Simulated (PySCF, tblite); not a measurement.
# C₃H₈GeN₂Si: geometry, infrared bands and NMR shifts

What infrared bands and NMR shifts should C₃H₈GeN₂Si (`C#[C][Ge@H]1[CH2]N[SiH2][NH]1`) show?

The runs use tblite 0.8.0 and PySCF 2.14.0, with density-fitted response routines of our own; the level of theory stands in each step. All values are computed, except where a source is named. Atoms are numbered from 0 throughout.

### 1 The molecule as given

15 atoms, charge 0, multiplicity 1; geometry from: force field or distance geometry start.

Bonds of the start (Å): C0–C1 1.21, C1–Ge2 1.88, Ge2–C3 1.96, C3–N4 1.45, N4–Si5 1.81, Si5–N6 1.79, N6–Ge2 1.86, C0–H7 1.06, Ge2–H8 1.55, C3–H9 1.10, C3–H10 1.12, N4–H11 1.05, Si5–H12 1.47, Si5–H13 1.47, N6–H14 1.04.

### 2 Relaxing the molecule with GFN2-xTB

What the job is given:

```
{"job": {"kind": "relax", "xc": "GFN2-xTB", "basis": "xTB"}, "charge": 0, "multiplicity": 1}
C      2.658900     1.283100     1.866000
C      1.827000     0.570400     1.343400
Ge     0.554400    -0.567300     0.548600
C     -1.222200     0.244500     0.638400
N     -1.917000     0.006900    -0.611000
Si    -0.686200     0.031700    -1.931100
N      0.834100    -0.657100    -1.286000
H      3.375100     1.923100     2.322300
H      0.558900    -1.985000     1.171300
H     -1.121200     1.328200     0.822000
H     -1.795000    -0.206700     1.490100
H     -2.304000    -0.967100    -0.597700
H     -0.443800     1.425000    -2.326900
H     -1.144900    -0.755200    -3.082000
H      0.821500    -1.666500    -1.526100
```

On the command line:

```
> OMP_NUM_THREADS=1 python probes_run.py task.json out
```

The driver reads the jobs from task.json and runs them one after another.

The log of the run:

```text
step      E/eV     max force
  0    -542.41884    1.728
  1    -542.51590    2.964
  2    -542.55141    2.426
  3    -542.63399    0.592
  4    -542.67031    0.418
  5    -542.70640    0.693
  6    -542.73587    0.563
  7    -542.76719    0.445
  8    -542.78981    0.436
  9    -542.81009    0.436
 10    -542.82954    0.360
 11    -542.84444    0.310
 12    -542.85479    0.273
 13    -542.86186    0.284
 14    -542.86886    0.291
 15    -542.87787    0.353
 16    -542.88775    0.352
 17    -542.89694    0.229
 18    -542.90449    0.227
 19    -542.90930    0.173
 20    -542.91425    0.177
 21    -542.91821    0.186
 22    -542.92163    0.150
 23    -542.92391    0.257
 24    -542.92719    0.160
 25    -542.93154    0.236
 26    -542.93678    0.245
 27    -542.94043    0.158
 28    -542.94341    0.119
 29    -542.94562    0.147
 30    -542.94740    0.246
 31    -542.95016    0.219
 32    -542.95435    0.329
 33    -542.95825    0.197
 34    -542.95989    0.138
 35    -542.96178    0.091
 36    -542.96343    0.108
 37    -542.96542    0.251
 38    -542.96695    0.120
 39    -542.96870    0.147
 40    -542.97019    0.094
 41    -542.97149    0.101
 42    -542.97244    0.092
 43    -542.97353    0.082
 44    -542.97442    0.068
 45    -542.97507    0.066
 46    -542.97547    0.058
 47    -542.97582    0.042
 48    -542.97630    0.047
 49    -542.97692    0.073
 50    -542.97756    0.075
 51    -542.97803    0.066
 52    -542.97836    0.043
 53    -542.97869    0.056
 54    -542.97926    0.101
 55    -542.98029    0.142
 56    -542.98189    0.161
 57    -542.98397    0.148
 58    -542.98695    0.162
 59    -542.97761    1.018
 60    -542.99163    0.149
 61    -542.99436    0.128
 62    -542.98530    1.396
 63    -543.00302    0.133
 64    -543.00726    0.198
 65    -542.98516    1.708
 66    -543.01432    0.192
 67    -543.01828    0.244
 68    -542.99889    1.658
 69    -543.02673    0.229
 70    -543.03103    0.266
 71    -543.03117    1.022
 72    -543.04149    0.247
 73    -543.04469    0.228
 74    -543.05041    0.288
 75    -543.05198    0.098
 76    -543.05308    0.107
 77    -543.05454    0.125
 78    -543.05625    0.105
 79    -543.05755    0.119
 80    -543.05913    0.132
 81    -543.06062    0.151
 82    -543.06189    0.118
 83    -543.06287    0.081
 84    -543.06363    0.071
 85    -543.06438    0.078
 86    -543.06518    0.158
 87    -543.06598    0.108
 88    -543.06670    0.100
 89    -543.06714    0.046
 90    -543.06755    0.041
 91    -543.06799    0.047
 92    -543.06845    0.064
 93    -543.06889    0.059
 94    -543.06939    0.056
 95    -543.06991    0.045
 96    -543.07026    0.045
 97    -543.07042    0.029
 98    -543.07050    0.048
 99    -543.07059    0.034
100    -543.07073    0.034
101    -543.07088    0.034
102    -543.07105    0.037
103    -543.07130    0.040
104    -543.07162    0.038
105    -543.07191    0.044
106    -543.07205    0.093
107    -543.07220    0.032
108    -543.07231    0.044
109    -543.07265    0.079
110    -543.07302    0.081
111    -543.07338    0.046
112    -543.07355    0.030
113    -543.07365    0.031
114    -543.07377    0.038
115    -543.07395    0.036
116    -543.07412    0.023
117    -543.07422    0.016
118    -543.07426    0.019
119    -543.07428    0.013
120    -543.07432    0.018
121    -543.07437    0.020
122    -543.07442    0.023
123    -543.07446    0.021
124    -543.07447    0.011
125    -543.07448    0.004
```

The steps of the relaxation: (not every step is listed)

```csv
step,energy from step 0 (eV),largest force (eV/Å)
0,0.0000,1.7284
1,-0.0971,2.9640
2,-0.1326,2.4256
3,-0.2151,0.5920
4,-0.2515,0.4184
5,-0.2876,0.6929
6,-0.3170,0.5626
7,-0.3483,0.4454
8,-0.3710,0.4355
19,-0.4905,0.1729
30,-0.5286,0.2457
41,-0.5526,0.1014
52,-0.5595,0.0426
63,-0.5842,0.1328
74,-0.6316,0.2885
85,-0.6455,0.0784
96,-0.6514,0.0447
107,-0.6534,0.0321
118,-0.6554,0.0185
120,-0.6555,0.0184
121,-0.6555,0.0197
122,-0.6556,0.0232
123,-0.6556,0.0213
124,-0.6556,0.0110
125,-0.6556,0.0045
```

Distances of close pairs at the start and the end, largest changes first:

```csv
bond,before (Å),after (Å),change (Å)
N4–Si5,1.805,1.715,-0.091
Si5–N6,1.789,1.730,-0.059
Ge2–N6,1.858,1.808,-0.050
N4–H11,1.048,1.007,-0.041
N6–H14,1.038,1.003,-0.034
Ge2–C3,1.955,1.989,+0.034
C1–Ge2,1.883,1.914,+0.031
Ge2–H8,1.548,1.518,-0.030
```

The end geometry stands in the next job.

### 3 Infrared spectrum with GFN2-xTB

What the job is given:

```
{"job": {"kind": "ir", "xc": "GFN2-xTB", "basis": "xTB"}, "charge": 0, "multiplicity": 1}
C      2.681054     1.279811     1.816655
C      1.867036     0.500692     1.394971
Ge     0.557320    -0.684474     0.657257
C     -1.291050     0.047971     0.710345
N     -1.805802    -0.043626    -0.633108
Si    -0.739352    -0.157647    -1.970739
N      0.662755    -0.747295    -1.146344
H      3.395956     1.953102     2.198444
H      0.801495    -2.052432     1.268533
H     -1.263270     1.088072     1.070158
H     -1.936781    -0.506334     1.401569
H     -2.723098     0.358307    -0.740923
H     -0.436830     1.121842    -2.633352
H     -1.265464    -1.165173    -2.892985
H      1.491617    -0.984827    -1.659119
```

The log of the run:

```text
mode    cm-1     km/mol
  1      34.9      1.89
  2      79.9      0.95
  3     113.8     10.95
  4     121.3      2.72
  5     229.4     73.89
  6     251.8      7.23
  7     272.1     10.38
  8     290.2      8.84
  9     375.7     54.59
 10     446.7     79.74
 11     489.7     42.26
 12     508.1      3.07
 13     552.3     61.40
 14     554.4     94.02
 15     595.7    105.30
 16     612.7     47.62
 17     654.6     62.51
 18     673.3     29.42
 19     690.7    173.48
 20     729.4    211.88
 21     776.4     64.09
 22     807.7    219.24
 23     827.0    111.54
 24     884.9    210.70
 25    1069.7    171.64
 26    1133.1     53.69
 27    1156.4     12.20
 28    1173.9     60.45
 29    1344.3     51.10
 30    1475.3      0.36
 31    1854.4    476.66
 32    2154.6    457.86
 33    2178.9     22.85
 34    2240.0    341.41
 35    2815.4     81.41
 36    2891.4     65.80
 37    3336.8      0.11
 38    3456.2     10.62
 39    3513.1      0.94
```

The strongest bands and the atoms that carry them (share of the mass-weighted mode):

```
cm⁻¹  km/mol                        atoms
 691   173.5             H7 43 %, H8 42 %
 729   211.9  H12 34 %, H13 27 %, N6 15 %
 808   219.2           H12 48 %, H13 44 %
 885   210.7  N6 40 %, Si5 32 %, H14 15 %
1070   171.6            H14 72 %, N6 24 %
1854   476.7                      H8 99 %
2155   457.9                     H12 93 %
2240   341.4                     H13 93 %
```

### 4 NMR shieldings: PBE0/pcSseg-1

The job, as its differences from that of step 3:

```diff
@@ -1,2 +1,2 @@
-{"job": {"kind": "ir", "xc": "GFN2-xTB", "basis": "xTB"}, "charge": 0, "multiplicity": 1}
+{"job": {"kind": "nmr", "xc": "PBE0", "basis": "pcSseg-1"}, "charge": 0, "multiplicity": 1}
 C      2.681054     1.279811     1.816655
```

Method: GIAO PBE0/pcSseg-1 NMR shielding, non-relativistic, gas phase.

The log of the run:

```text
coarse grid: 59384 points
cycle   1  E = -2594.0709611484  dE =  2.189e-01  |g| = 1.063e+00  |ddm| = 3.958e+00
cycle   2  E = -2593.9792423072  dE =  9.172e-02  |g| = 1.230e+00  |ddm| = 1.579e+00
cycle   3  E = -2594.1959700352  dE = -2.167e-01  |g| = 1.606e-01  |ddm| = 1.011e+00
cycle   4  E = -2594.2008145206  dE = -4.844e-03  |g| = 6.655e-02  |ddm| = 1.765e-01
cycle   5  E = -2594.2015992188  dE = -7.847e-04  |g| = 1.247e-02  |ddm| = 5.915e-02
cycle   6  E = -2594.2016231476  dE = -2.393e-05  |g| = 7.299e-03  |ddm| = 1.472e-02
cycle   7  E = -2594.2016355320  dE = -1.238e-05  |g| = 1.750e-03  |ddm| = 5.671e-03
cycle   8  E = -2594.2016361961  dE = -6.641e-07  |g| = 6.059e-04  |ddm| = 1.659e-03
final grid: 123552 points
cycle   9  E = -2594.2016445401  dE =  1.272e-07  |g| = 1.016e-03  |ddm| = 2.062e-03
cycle  10  E = -2594.2016438963  dE =  6.438e-07  |g| = 1.924e-03  |ddm| = 2.176e-03
cycle  11  E = -2594.2016447661  dE = -8.698e-07  |g| = 2.562e-04  |ddm| = 1.397e-03
cycle  12  E = -2594.2016447818  dE = -1.573e-08  |g| = 1.839e-05  |ddm| = 1.986e-04
cycle  13  E = -2594.2016447819  dE = -9.277e-11  |g| = 5.396e-06  |ddm| = 2.435e-05
converged SCF energy = -2594.2016447819

GIAO shielding tensors (ppm)
atom      isotropic    diamagn.    paramagn.     s11        s22        s33       span
  0 C       86.454     260.353    -173.900      0.760      6.939    251.663    250.903
  1 C       95.400     268.460    -173.061     -4.794     -2.281    293.273    298.067
  2 Ge    1392.054    2753.338   -1361.284   1335.222   1349.520   1491.420    156.199
  3 C      152.532     246.966     -94.433    133.910    141.301    182.385     48.474
  4 N      257.383     321.303     -63.920    205.164    237.127    329.859    124.695
  5 Si     373.690     879.671    -505.981    345.569    358.622    416.880     71.311
  6 N      261.367     326.410     -65.043    232.645    252.011    299.444     66.799
  7 H       29.900      33.471      -3.571     24.555     24.682     40.463     15.908
  8 H       26.229      26.530      -0.300     19.037     20.873     38.778     19.741
  9 H       28.524      30.132      -1.608     22.754     27.296     35.521     12.767
 10 H       28.339      28.681      -0.342     22.723     27.030     35.265     12.543
 11 H       31.911      30.382       1.529     21.206     29.194     45.333     24.126
 12 H       26.154      29.167      -3.013     22.702     23.248     32.512      9.810
 13 H       26.381      28.268      -1.887     22.788     23.107     33.248     10.460
 14 H       31.939      31.719       0.220     22.511     27.553     45.753     23.242
```

Run time: 34 s. Hardware: 1 thread of Arm Neoverse V2, shared host; peak memory 0.78 GiB.

Shifts follow as δ = σ(reference) − σ, with reference shieldings (ppm) from runs at the same level and on the same kind of geometry: 1H TMS 31.72, 13C TMS 186.9, 29Si TMS 349.2, 15N NH3 267.7, 73Ge GeMe4 1331. The references are single molecules in the gas phase, so shifts against H2O, NH3, PH3, H3PO4 or CFCl3 are not on the usual liquid scales and can be off by tens of ppm.

```
atoms                                                     environment  σ (ppm)  δ (ppm)
   C0                                          terminal alkyne carbon     86.5    100.5
   C1                                                   alkyne carbon     95.4     91.5
   C3                                      sp3 CH2 bonded to Ge and N    152.5     34.4
  H12       hydrogen on a silicon bonded to 2 N, in a 5-membered ring    26.15     5.56
   H8  hydrogen on a germanium bonded to 2 C, N, in a 5-membered ring    26.23     5.49
  H13       hydrogen on a silicon bonded to 2 N, in a 5-membered ring    26.38     5.34
  H10                       hydrogen on an sp3 CH2 bonded to Ge and N    28.34     3.38
   H9                       hydrogen on an sp3 CH2 bonded to Ge and N    28.52     3.19
   H7                            hydrogen on a terminal alkyne carbon    29.90     1.82
  H11    hydrogen on a nitrogen bonded to C, Si, in a 5-membered ring    31.91    -0.19
  H14   hydrogen on a nitrogen bonded to Ge, Si, in a 5-membered ring    31.94    -0.22
  Ge2             germanium bonded to 2 C, N, H, in a 5-membered ring     1392      -61
   N4               nitrogen bonded to C, Si, H, in a 5-membered ring    257.4     10.3
   N6              nitrogen bonded to Ge, Si, H, in a 5-membered ring    261.4      6.4
  Si5                silicon bonded to 2 N, 2 H, in a 5-membered ring    373.7    -24.5
```

Charges from the same density, by scheme (e):

```csv
atoms,Mulliken,IAO,Hirshfeld,ESP fit
C0,-0.31,-0.20,-0.10,-0.33
C1,-0.18,-0.31,-0.17,-0.19
Ge2,0.96,0.92,0.44,0.57
C3,-0.25,-0.38,-0.10,-0.11
N4,-0.67,-0.69,-0.25,-0.63
Si5,0.90,1.03,0.39,0.70
N6,-0.89,-0.92,-0.34,-0.75
```

Mayer bond orders: C0–C1 2.69, C1–Ge2 0.76, Ge2–C3 0.97, C3–N4 0.95, N4–Si5 0.99, Si5–N6 0.97, N6–Ge2 0.88.

Ring of atoms Ge2, C3, N4, Si5, N6: NICS(0) -6.5, NICS(1) -2.6, NICS(1)zz -1.7 ppm (means of both faces).

### 5 Summary of results

| quantity | value |
| --- | --- |
| strongest single infrared mode (GFN2-xTB) | 1854 cm⁻¹, 477 km/mol |
| zero-point energy (GFN2-xTB) | 62.0 kcal/mol |
| 13C shifts against TMS (PBE0/pcSseg-1) | 100.5, 91.5, 34.4 ppm |
| 1H shifts against TMS (PBE0/pcSseg-1) | 5.56, 5.49, 5.34, 3.38, 3.19, 1.82, -0.19, -0.22 ppm |
| 73Ge shifts against GeMe4 (PBE0/pcSseg-1) | -61 ppm |
| 15N shifts against NH3 (PBE0/pcSseg-1) | 10.3, 6.4 ppm |
| 29Si shifts against TMS (PBE0/pcSseg-1) | -24.5 ppm |

The optimisation took 125 steps and gained 0.656 eV; among the close pairs (by a distance rule), N4–Si5 changed most, from 1.805 to 1.715 Å. No mode is imaginary among the 39: a minimum at this level. The strongest single mode, at 1854 cm⁻¹, moves mainly H8. Unscaled tight-binding wavenumbers are off by several per cent, some by more. Its intensities can rank the bands wrongly. At PBE0/pcSseg-1: The largest span, 298 ppm, is at C1, where the paramagnetic term is -173 ppm. Spin-orbit coupling is left out, which matters for shieldings and couplings at and beside the heavy atoms.
